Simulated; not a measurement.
# Monolayer TiO2 (1T type, a generated structure): what a tunnelling microscope would see, part 2 of 3

The task: relax monolayer TiO2 (1T type, a generated structure) and compute the vacuum tail of its states by energy, as an STM tip samples it.

DFT PBE+D3(BJ), scalar-relativistic, plane waves, PAW. The steps go on from the part before.

### Step 4. Relaxing the atoms

The input, input.yaml:

```yaml
crystal:
  lattice:
    - [2.976966985, 0.0, 0.0]
    - [-1.4884834925, 2.5781290352, 0.0]
    - [0.0, 0.0, 19.9379936954]
  atoms:
    - { symbol: Ti, position: [0.0, 0.0, 0.5000000007] }
    - { symbol: O, position: [0.3333333333, 0.6666666667, 0.5486005193] }
    - { symbol: O, position: [0.6666666667, 0.3333333333, 0.4513994807] }
basis:
  ecutwfc: 420.0
  fft_grid_basis: typed
kpoints:
  mp_grid: { grid: [12, 12, 1] }
hamiltonian:
  xc: pbe
  dispersion: d3bj
scf:
  occupations: { method: gaussian, width: 0.05 }
output:
  forces: true
  eigenvalues: true
efield:
  axis: 3
  dipole_correction: true
  ramp_width: 0.04
relax:
  adjacent_minimum: "off"
  f_tol: 0.04
  max_steps: 40
```

On the command line:

```
$ dft run input.yaml --threads 1 --pin off --max-ram 2211MiB --backend cpu --events-out ev --progress --plain --runs-dir out
```

The log of the run:

```text
Warning: RAYON_NUM_THREADS=1 ignored (pool sized by the plan → 1); use --threads N
Engine: dft, x86_64-unknown-linux-gnu
Pseudopotentials: kind: paw
Pseudopotential: Ti, paw, valence charge 12, recommended cutoff 420 eV (normal), Ti.paw
Pseudopotential: O, paw, valence charge 6, recommended cutoff 420 eV (normal), O.paw
Functional definition: PBE
  parameter kappa = 0.804
  parameter beta = 0.06672455060314922
  exchange = pbe_x(kappa = kappa, mu = beta*pi^2/3)
  correlation = pbe_c(beta = beta)
Crystal: 3 atoms, lattice volume = 153.024 Å³
Basis set: ecut = 420 eV, 2923 PW (Γ), exchange–correlation on 40×40×270 points (8 copies of the dense FFT grid, shifted against one another)
Bands: 16, of which v1, the nominal top of the filled ones, is band 12 counted from 1 (11 counted from 0)
Symmetry: 6 space group operations
k-points: 19 of 144 (time reversal used)
Non-local potential: Ti, projectors of the file, l = 0: 3, l = 1: 2, l = 2: 3, l = 3: 1
Non-local potential: O, projectors of the file, l = 0: 2, l = 1: 2, l = 2: 1
PAW form: soft (Blöchl's): semilocal exchange-correlation on the pseudo side does not see the compensation charge
PAW one-centre angular grid: Ti, 590 points (default); XC on 64 Gauss nodes
PAW one-centre angular grid: O, 110 points (default); XC on 64 Gauss nodes
Initial density: superposition of atomic densities (neutral atoms: chi_scale 0, normalization atom), corrected by the library's trained network
Initial wavefunctions: pseudopotential atomic-orbital guess
Functional: x = pbe(κ = 0.804, μ = 0.2195149727645171), c = pbe(β = 0.06672455060314922)
SCF iter   1: F=—  HF=-3638.722728 eV  |F-HF|=—  |Δ(HF+E_count)|=         —  Δρ=2.64e-3  dr2=4.58e-3  ethr=1.77e-3  p=0.000 e·Å  D=1.19e-8 V/Å  ΔV_dip=-0.00 eV  dr2_dipole=2.94e-9  V_vac-E_F(+/−)=6.81/6.81 eV  ⟨swp⟩=7.0  Hψ=1774  notcnv=0
efield: sawtooth ramp at fractional position 0.9800 (placed from the atoms, in the widest stretch of the axis that holds none; the zero of the levels goes with the place), width 0.0400; the density the first Hamiltonian is built on has a dipole p = 0.000 e·Å; the dipole correction subtracts the counter field D = 1.19e-8 V/Å, which shifts the + side's vacuum level by -0.00 eV against the − side's; the planar-averaged density in the ramp window peaks in size at 2.0e-6 e/Å³
preconditioner: auto → none  [insulator: Δε(μ)=2.743 eV  Ē_g=9.971 eV  σ=0.050 eV  W_gap=1.00  n_scr=12 (ndim 8)  ℏωp=12.0 eV  f_vac=0.759  D(μ)=0.00/eV (n_scr^D=0)  ε∞_Penn≈2.4]
SCF iter   2: F=—  HF=-3638.723080 eV  |F-HF|=—  |Δ(HF+E_count)|=   3.52e-4  Δρ=2.34e-3  dr2=7.57e-3  ethr=1.91e-5  p=0.000 e·Å  D=4.17e-5 V/Å  ΔV_dip=-0.00 eV  dr2_dipole=2.67e-8  V_vac-E_F(+/−)=6.86/6.86 eV  ⟨swp⟩=3.1  Hψ=874  notcnv=0
SCF iter   3: F=—  HF=-3638.722214 eV  |F-HF|=—  |Δ(HF+E_count)|=   8.67e-4  Δρ=1.26e-3  dr2=1.98e-3  ethr=1.91e-5  p=-0.000 e·Å  D=-2.78e-5 V/Å  ΔV_dip=0.00 eV  dr2_dipole=2.26e-8  V_vac-E_F(+/−)=6.92/6.92 eV  ⟨swp⟩=2.2  Hψ=530  notcnv=0
SCF iter   4: F=—  HF=-3638.722107 eV  |F-HF|=—  |Δ(HF+E_count)|=   1.07e-4  Δρ=5.16e-4  dr2=3.28e-4  ethr=8.24e-6  p=0.000 e·Å  D=4.49e-5 V/Å  ΔV_dip=-0.00 eV  dr2_dipole=5.84e-8  V_vac-E_F(+/−)=6.94/6.94 eV  ⟨swp⟩=1.8  Hψ=320  notcnv=0
SCF iter   5: F=—  HF=-3638.722149 eV  |F-HF|=—  |Δ(HF+E_count)|=   4.15e-5  Δρ=1.31e-4  dr2=3.69e-5  ethr=1.37e-6  p=-0.000 e·Å  D=-3.21e-4 V/Å  ΔV_dip=0.01 eV  dr2_dipole=2.66e-6  V_vac-E_F(+/−)=6.96/6.95 eV  ⟨swp⟩=2.1  Hψ=393  notcnv=0
SCF iter   6: F=-3638.722150 eV  HF=-3638.722152 eV  |F-HF|=1.69e-6  |Δ(HF+E_count)|=   3.57e-6  Δρ=3.86e-5  dr2=3.51e-6  ethr=1.54e-7  p=0.000 e·Å  D=1.20e-4 V/Å  ΔV_dip=-0.00 eV  dr2_dipole=3.42e-7  V_vac-E_F(+/−)=6.95/6.95 eV  ⟨swp⟩=8.3  Hψ=1604  notcnv=0
SCF 1 converged in 6 iterations: F = -3638.722150 eV  dr2 = 3.51e-6
relax step   1: F+E_penalty+E_count = -3638.72215045 eV  Δ(F+E_penalty+E_count) = +0.000e0 eV  max|allowed force component| = 1.403e-3 eV/Å  Δτ_max = 0.0000 Å  (6 SCF iters, dr2 threshold 4.00e-5 eV, accepted)
Initial density: handed on by an earlier stage of this run
Initial wavefunctions: those handed on with the density
iter 1 solved again at ethr=1.46e-8 eV; its pass at ethr=3.10e-3 eV (dr2=3.50e-6 eV) is discarded
SCF iter   1: F=—  HF=-3638.722210 eV  |F-HF|=—  |Δ(HF+E_count)|=         —  Δρ=3.86e-5  dr2=3.50e-6  ethr=1.46e-8  p=0.000 e·Å  D=1.20e-4 V/Å  ΔV_dip=-0.00 eV  dr2_dipole=3.42e-7  V_vac-E_F(+/−)=6.95/6.95 eV  ⟨swp⟩=1.0  Hψ=1064  notcnv=0
efield: sawtooth ramp at fractional position 0.9800 (handed on by an earlier solve), width 0.0400; the density the first Hamiltonian is built on has a dipole p = 0.000 e·Å; the dipole correction subtracts the counter field D = 1.20e-4 V/Å, which shifts the + side's vacuum level by -0.00 eV against the − side's; the planar-averaged density in the ramp window peaks in size at 2.4e-6 e/Å³
preconditioner: auto → none  [insulator: Δε(μ)=2.763 eV  Ē_g=9.995 eV  σ=0.050 eV  W_gap=1.00  n_scr=12 (ndim 8)  ℏωp=12.0 eV  f_vac=0.758  D(μ)=0.00/eV (n_scr^D=0)  ε∞_Penn≈2.4]
SCF iter   2: F=—  HF=-3638.722156 eV  |F-HF|=—  |Δ(HF+E_count)|=   5.37e-5  Δρ=8.91e-5  dr2=2.45e-5  ethr=1.46e-8  p=-0.000 e·Å  D=-3.30e-4 V/Å  ΔV_dip=0.01 eV  dr2_dipole=2.60e-6  V_vac-E_F(+/−)=6.96/6.95 eV  ⟨swp⟩=2.3  Hψ=472  notcnv=0
SCF iter   3: F=-3638.722153 eV  HF=-3638.722153 eV  |F-HF|=4.64e-7  |Δ(HF+E_count)|=   3.35e-6  Δρ=1.00e-5  dr2=9.33e-8  ethr=4.17e-10  p=0.000 e·Å  D=1.42e-5 V/Å  ΔV_dip=-0.00 eV  dr2_dipole=4.77e-9  V_vac-E_F(+/−)=6.95/6.96 eV  ⟨swp⟩=5.8  Hψ=1732  notcnv=0
SCF 2 converged in 3 iterations: F = -3638.722153 eV  dr2 = 9.33e-8
relax step   2: F+E_penalty+E_count = -3638.72215347 eV  Δ(F+E_penalty+E_count) = -3.020e-6 eV  max|allowed force component| = 3.421e-4 eV/Å  Δτ_max = 0.0000 Å  (3 SCF iters, accepted)
SCF converged after 3 iterations
Free energy (F): -3638.722153 eV
Harris-Foulkes:  -3638.722153 eV  (|F-HF|=4.64e-7)
Internal energy: -3638.722153 eV  (E = F + TS)
E sigma→0 (E₀):  -3638.722153 eV
Fermi energy:    -3.538360 eV
Dipole field:    D = -0.000092 V/Å  (p = -0.000078 e·Å, saw-weighted, corrected)
Work function:   Φ+ = 6.9562 eV   Φ− = 6.9544 eV
Levels:          The Fermi level and band energies are counted from a zero that moves with the ramp; work functions are not
--- Per-component energies (eV) ---
  E_band       = -516.440540
  E_kinetic    = 622.614983
  E_local      = -18018.594475  (includes V_loc(G=0)·N_el)
  E_nonlocal   = 98.359659
  E_hartree    = 8665.320463
  E_xc         = -246.206335
  E_vxc        = -311.761166  (∫ρ·V_xc dr)
  E_paw        = -1360.784629  (= ΣΔE_a)
  E_vpaw       = -237.719957  (= ΣTr[D̂ρ^β])
  E_aug_tail   = 0.005127  (compensation charges beyond the density's cutoff)
  E_efield     = 0.000000  (sawtooth field / dipole correction)
  E_vefield    = 0.000000  (∫n·V_field dr)
  E_ewald      = 6600.968478
  E_disp       = -0.405424  (pairwise vdW)
  E_smearing   = -0.000000  (= −TS)
  E_closure    = -0.000000  (closes the sum)
  Σ components = -3638.722153   (vs F -3638.722153, Δ=0.00e0)
--- Forces (eV/Å), atoms counted from 1 ---
  atom   1  Ti    -0.00000000     0.00000000    -0.00013122
  atom   2  O     -0.00000000    -0.00000000     0.00037626
  atom   3  O     -0.00000000     0.00000000    -0.00014245
  max |Σ_I F_I| component: 1.03e-4 eV/Å
--- Band table (eV; the first three rows and the last of 19) ---
  k-point 0: bands = ["-61.1687", "-37.4416", "-37.1570", "-37.1570", "-22.3246", "-20.5472", "-8.5680", "-8.5100", "-8.5100", "-5.5526", "-5.0681", "-5.0681", "-2.1571", "-2.1571", "-0.4446", "2.0394"]
  k-point 1: bands = ["-61.1637", "-37.4327", "-37.1994", "-37.1649", "-22.2321", "-20.5946", "-8.5615", "-8.4677", "-8.4379", "-5.4852", "-5.3423", "-5.2239", "-2.0588", "-1.9883", "-0.4711", "1.7895"]
  k-point 2: bands = ["-61.1500", "-37.4088", "-37.3129", "-37.1864", "-21.9811", "-20.7186", "-8.6410", "-8.2437", "-8.1951", "-6.2347", "-5.5636", "-5.0887", "-1.8934", "-1.6248", "-0.5601", "1.3440"]
  k-point 18: bands = ["-61.0841", "-37.5651", "-37.5651", "-37.2887", "-20.9995", "-20.9992", "-8.3866", "-8.3864", "-7.6626", "-6.3488", "-6.3487", "-5.9739", "-1.9295", "-0.8699", "-0.8699", "1.4658"]
--- Relaxed structure (2 steps of the walk, 2 accepted, 0 SCFs on fresh bases) ---
  F+E_penalty+E_count = -3638.72215347 eV   max|allowed force component| = 3.421e-4 eV/Å
  atoms:
    - { symbol: Ti, position: [0.0, 0.0, 0.5000000007] }
    - { symbol: O, position: [0.3333333333333333, 0.6666666666666666, 0.5486005193] }
    - { symbol: O, position: [0.6666666666666666, 0.3333333333333333, 0.4513994807] }
```

Wall time 26 s (1 thread of AMD EPYC, shared host); peak memory 0.41 GiB.

The steps of the relaxation:

| step | energy from step 1 (eV/cell) | largest force component (eV/Å) |
| --- | --- | --- |
| 1 | 0.0000 | 0.0014 |
| 2 | 0.0000 | 0.0003 |

Step 1 is the start.

From the log: gap on the mesh 2.76 eV.

### Step 5. Densities by energy window

The windows are in eV from the zero of bias; a denser mesh resolves them.

input.yaml, as its differences from that of step 4:

```diff
@@ -13,3 +13,3 @@
 kpoints:
-  mp_grid: { grid: [12, 12, 1] }
+  mp_grid: { grid: [33, 33, 1] }
 hamiltonian:
@@ -22,2 +22,16 @@
   eigenvalues: true
+  band_densities:
+    - { e_range: [-3.4, -2.6] }
+    - { e_range: [-2.6, -2.0] }
+    - { e_range: [-2.0, -1.65] }
+    - { e_range: [-1.65, 0.0] }
+    - { e_range: [0.0, 1.65] }
+    - { e_range: [1.65, 2.0] }
+    - { e_range: [2.0, 2.6] }
+    - { e_range: [2.6, 3.2] }
+  band_residual_tolerance: 1.0e-05
+  write_potential: true
+  elf: true
+  write_density: true
+  volumetric_format: npy
 efield:
@@ -26,5 +40,7 @@
   ramp_width: 0.04
-relax:
-  adjacent_minimum: "off"
-  f_tol: 0.04
-  max_steps: 40
+checkpoint:
+  read: start.run
+  write: ck
+  compress: false
+  write_wavefunctions: false
+  write_every: 100000
```

On the command line:

```
$ dft run input.yaml --threads 1 --pin off --max-ram 2211MiB --backend cpu --events-out ev --progress --plain --runs-dir out
```

The log of the run:

```text
Warning: RAYON_NUM_THREADS=1 ignored (pool sized by the plan → 1); use --threads N
[... 9 set-up lines as earlier in the session ...]
Crystal: 3 atoms, lattice volume = 153.024 Å³
Basis set: ecut = 420 eV, 2923 PW (Γ), exchange–correlation on 40×40×270 points (8 copies of the dense FFT grid, shifted against one another)
Bands: 16, of which v1, the nominal top of the filled ones, is band 12 counted from 1 (11 counted from 0)
[... 1 set-up line as earlier in the session ...]
k-points: 108 of 1089 (time reversal used)
[... 5 set-up lines as earlier in the session ...]
Initial density: read from a saved state, or passed on in memory by an earlier SCF of this step, an earlier step, the calling program or the single point that the run made first
[... 2 set-up lines as earlier in the session ...]
iter 1 solved again at ethr=4.21e-7 eV; its pass at ethr=3.10e-3 eV (dr2=1.01e-4 eV) is discarded
SCF iter   1: F=—  HF=-3638.722215 eV  |F-HF|=—  |Δ(HF+E_count)|=         —  Δρ=1.01e-5  dr2=9.41e-8  ethr=4.21e-7  p=0.000 e·Å  D=1.42e-5 V/Å  ΔV_dip=-0.00 eV  dr2_dipole=4.77e-9  V_vac-E_F(+/−)=6.94/6.94 eV  ⟨swp⟩=4.1  Hψ=15876  notcnv=0
efield: sawtooth ramp at fractional position 0.9800 (handed on by an earlier solve), width 0.0400; the density the first Hamiltonian is built on has a dipole p = 0.000 e·Å; the dipole correction subtracts the counter field D = 1.42e-5 V/Å, which shifts the + side's vacuum level by -0.00 eV against the − side's; the planar-averaged density in the ramp window peaks in size at 2.4e-6 e/Å³
eigensolver tolerance schedule: the retry pair's looser diagonalisation over-reported the residual by 1071.28 of it (diagonalisation noise at 0.17 of the residual, at the tolerance the schedule requests for it); recorded, not acted on — ethr = c·dr2/N_el stays at c = 1.0e-1
preconditioner: auto → none  [insulator: Δε(μ)=2.740 eV  Ē_g=9.995 eV  σ=0.050 eV  W_gap=1.00  n_scr=12 (ndim 8)  ℏωp=12.0 eV  f_vac=0.758  D(μ)=0.00/eV (n_scr^D=0)  ε∞_Penn≈2.4]
SCF iter   2: F=—  HF=-3638.722159 eV  |F-HF|=—  |Δ(HF+E_count)|=   5.62e-5  Δρ=1.18e-5  dr2=3.76e-7  ethr=3.92e-10  p=-0.000 e·Å  D=-3.90e-5 V/Å  ΔV_dip=0.00 eV  dr2_dipole=3.65e-8  V_vac-E_F(+/−)=6.94/6.94 eV  ⟨swp⟩=20.3  Hψ=17832  notcnv=0
SCF iter   3: F=-3638.722159 eV  HF=-3638.722159 eV  |F-HF|=8.90e-8  |Δ(HF+E_count)|=   3.67e-9  Δρ=5.72e-6  dr2=6.48e-8  ethr=3.92e-10  p=0.000 e·Å  D=1.63e-5 V/Å  ΔV_dip=-0.00 eV  dr2_dipole=6.20e-9  V_vac-E_F(+/−)=6.94/6.94 eV  ⟨swp⟩=11.9  Hψ=15502  notcnv=0
SCF 1 converged in 3 iterations: F = -3638.722159 eV  dr2 = 6.48e-8
NSCF: frozen V_eff on 108 k-points
efield: sawtooth ramp at fractional position 0.9800 (kept from the solve that this one continues, or follows in the run), width 0.0400; the density the first Hamiltonian is built on has a dipole p = 0.000 e·Å; the dipole correction subtracts the counter field D = 1.63e-5 V/Å, which shifts the + side's vacuum level by -0.00 eV against the − side's; the planar-averaged density in the ramp window peaks in size at 2.4e-6 e/Å³
WARN: The output density's exchange-correlation potential varies sharply where the density is thin. Do not read a vacuum level from v_tot or v_xc, or from such a field of the output density. On a cell that repeats whose density bears no net charge and no dipole along the vacuum's axis use v_es (v_loc + v_h of the components); under efield.dipole_correction with no amplitude use v_es + v_field, which holds any external_charges[].barrier, or the levels of the report's work_function block, which leave it out; under a non-zero efield.amplitude the vacuum is tilted and has no level; on a cell that repeats and bears such a dipole with no correction it is tilted too, and efield.dipole_correction with no amplitude gives each side of its ramp a level where efield: is served; in a cell that repeats whose density bears a net charge (total_charge, or a fill off its count) it is curved and has none; of a slab under crystal.periodic whose density bears no net charge use v_es, which has a level on each side, short of where the two are joined; of another it falls or rises all the way out and has none; of a slab beside external_charges read slab_vacuum_level instead, which it has where they leave it neutral. The grid or the basis barely resolves most such structure, and the values can differ between equally converged runs; as a rule a tighter scf.convergence.dr2_threshold does not remove it. Where the density itself ripples (under the LDA too) a higher basis.ecutwfc lessens it. The files hold the spikes' plane waves up to the density's cutoff. Files: v_tot_of_output_density and the like, and their columns of v_z.tsv (output.write_potential); v_xc_of_output_density and the like, and their columns of v_comp_z.tsv (output.write_potential_components). Measured: with its Gaussian average of σ = 0.25 Å subtracted twice, the exchange-correlation potential is over 0.1 eV at 22 of the grid points where the equally averaged density (valence and model cores) is under 1e-3 e/Å³, and 0.249 eV at the most among them, at an averaged density of 1.1e-6 e/Å³. The input density's (outcome.potential() and, of a run that writes arrays, v_tot and v_xc) is over 0.1 eV, so measured, at 18 points of its own thin density, 0.166 eV at the most. See output.write_potential in the manual, Limitations
SCF converged after 3 iterations
Free energy (F): -3638.722159 eV
Harris-Foulkes:  -3638.722159 eV  (|F-HF|=8.90e-8)
Internal energy: -3638.722159 eV  (E = F + TS)
E sigma→0 (E₀):  -3638.722159 eV
Fermi energy:    -3.527115 eV
Dipole field:    D = -0.000105 V/Å  (p = -0.000089 e·Å, saw-weighted, corrected)
Work function:   Φ+ = 6.9451 eV   Φ− = 6.9430 eV
Levels:          The Fermi level and band energies are counted from a zero that moves with the ramp; work functions are not
--- Per-component energies (eV) ---
  E_band       = -516.448642
  E_kinetic    = 622.614773
  E_local      = -18018.597757  (includes V_loc(G=0)·N_el)
  E_nonlocal   = 98.360009
  E_hartree    = 8665.323730
  E_xc         = -246.206219
  E_vxc        = -311.761018  (∫ρ·V_xc dr)
  E_paw        = -1360.784876  (= ΣΔE_a)
  E_vpaw       = -237.720163  (= ΣTr[D̂ρ^β])
  E_aug_tail   = 0.005127  (compensation charges beyond the density's cutoff)
  E_efield     = 0.000000  (sawtooth field / dipole correction)
  E_vefield    = 0.000000  (∫n·V_field dr)
  E_ewald      = 6600.968478
  E_disp       = -0.405424  (pairwise vdW)
  E_smearing   = -0.000000  (= −TS)
  E_closure    = 0.000000  (closes the sum)
  Σ components = -3638.722159   (vs F -3638.722159, Δ=0.00e0)
--- Forces (eV/Å), atoms counted from 1 ---
  atom   1  Ti    -0.00000000     0.00000000    -0.00014672
  atom   2  O      0.00000000    -0.00000000     0.00037079
  atom   3  O      0.00000000     0.00000000    -0.00010032
  max |Σ_I F_I| component: 1.24e-4 eV/Å
--- Band table (eV; the first three rows and the last of 108) ---
  k-point 0: bands = ["-61.1691", "-37.4420", "-37.1574", "-37.1574", "-22.3249", "-20.5475", "-8.5684", "-8.5103", "-8.5103", "-5.5529", "-5.0684", "-5.0684", "-2.1574", "-2.1574", "-0.4450", "2.0390"]
  k-point 1: bands = ["-61.1684", "-37.4408", "-37.1632", "-37.1585", "-22.3124", "-20.5540", "-8.5553", "-8.5177", "-8.5006", "-5.5330", "-5.1177", "-5.0907", "-2.1422", "-2.1332", "-0.4483", "2.0009"]
  k-point 2: bands = ["-61.1664", "-37.4372", "-37.1802", "-37.1617", "-22.2754", "-20.5730", "-8.5407", "-8.5138", "-8.4717", "-5.4822", "-5.2526", "-5.1544", "-2.1010", "-2.0643", "-0.4587", "1.8967"]
  k-point 107: bands = ["-61.0845", "-37.5655", "-37.5655", "-37.2891", "-20.9998", "-20.9995", "-8.3869", "-8.3867", "-7.6629", "-6.3492", "-6.3490", "-5.9742", "-1.9298", "-0.8702", "-0.8702", "1.4654"]
--- Band densities, each state counted as filled ---
  window                                       electrons  max residual (eV)  cut levels
  e_range: [-3.4, -2.6]                         2.872360             3.5e-9           0
  e_range: [-2.6, -2]                           1.239669             3.4e-9           0
  e_range: [-2, -1.65]                          0.837466             3.3e-9           0
  e_range: [-1.65, 0]                           0.907254             3.4e-9           0
  e_range: [0, 1.65]                            0.459137             2.1e-6           0
  e_range: [1.65, 2]                            1.685950             2.5e-6           0
  e_range: [2, 2.6]                             2.732782             2.7e-6           0
  e_range: [2.6, 3.2]                           1.122130             2.7e-6           0
```

Wall time 2.7 min (1 thread of AMD EPYC, shared host); peak memory 0.57 GiB.

Read from this run: gap on the mesh 2.74 eV.

band_densities.tsv:

```
# window	n_electrons	max_residual_ev	n_cut_levels
# fermi_ev = -3.527115
# range_zeros_ev = -3.527115
# range_zeros_ev: from where a range's energies are measured, in spin up and in spin down where the run solves two channels
e_range_-3.4_-2.6	2.872360	3.459e-9	0
e_range_-2.6_-2	1.239669	3.447e-9	0
e_range_-2_-1.65	0.837466	3.331e-9	0
e_range_-1.65_0	0.907254	3.379e-9	0
e_range_0_1.65	0.459137	2.060e-6	0
e_range_1.65_2	1.685950	2.503e-6	0
e_range_2_2.6	2.732782	2.662e-6	0
e_range_2.6_3.2	1.122130	2.726e-6	0
```

(Continued in part 3 of 3.)
